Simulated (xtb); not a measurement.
# A xtb job on CH3ClF2Hf (SMILES [CH3][Hf]([F])([F])[Cl])

Wanted: ionisation and attachment energies of CH3ClF2Hf.

The calculation is run with xtb 6.7.1.

3 further runs of the same task are left out: 3 set aside as unsound or not needed.

### 1 The structure to begin with

CH3ClF2Hf: 8 atoms, total charge 0, spin state singlet. SMILES: `[CH3][Hf]([F])([F])[Cl]`. The shape comes from GFN2-xTB, which is rough for such elements, and wasn't checked as a minimum.

Bond lengths: C1–Hf2 2.197 Å, Hf2–F3 1.885 Å, Hf2–F4 1.885 Å, Hf2–Cl5 2.291 Å, C1–H6 1.096 Å, C1–H7 1.103 Å, C1–H8 1.095 Å. Some angles: C1–Hf2–F3 100.5°, C1–Hf2–F4 100.9°, C1–Hf2–Cl5 147.2°, F3–Hf2–F4 101.1°, F3–Hf2–Cl5 100.0°, F4–Hf2–Cl5 99.9°, Hf2–C1–H6 116.9°, Hf2–C1–H7 98.2°, Hf2–C1–H8 121.4°, H6–C1–H7 105.7°.

### 2 The run

struc.xyz

```xyz
9

C     -1.09915    -0.22976     0.62581
Hf     0.70764     0.45012    -0.42296
F      2.03545    -0.46192     0.55621
F      0.62751    -0.59624    -1.98903
Cl     1.93283     2.22483    -1.19605
H     -1.11120    -0.11913     1.71649
H     -0.99362    -1.31141     0.43606
H     -2.09947     0.04351     0.27347
```

The run is started by

```console
$ xtb struc.xyz --alpb ether bar1M --gfn 2 --vomega --iterations 100 --uhf 0 > out.txt
```

The log of the run:

```text
* xtb version 6.7.1
########################################################################
[ERROR] Program stopped due to fatal error
-2- reading geometry input 'struc.xyz' failed
-1- Error: Atom number missmatch in xyz file
 --> struc.xyz:1:1
  |
1 | 9
  | ^ found 8 atoms in input
  |
########################################################################
```

Standard error:

```text
ERROR STOP
Error termination. Backtrace:
abnormal termination of xtb
```

Wall time 0.042 s (1 thread of Intel Xeon 6975P-C (Granite Rapids), shared host).

### 3 What went wrong

The program refused the input.

The log says `1- Error: Atom number missmatch in xyz file`. Cause: an atom count or index doesn't match the structure.
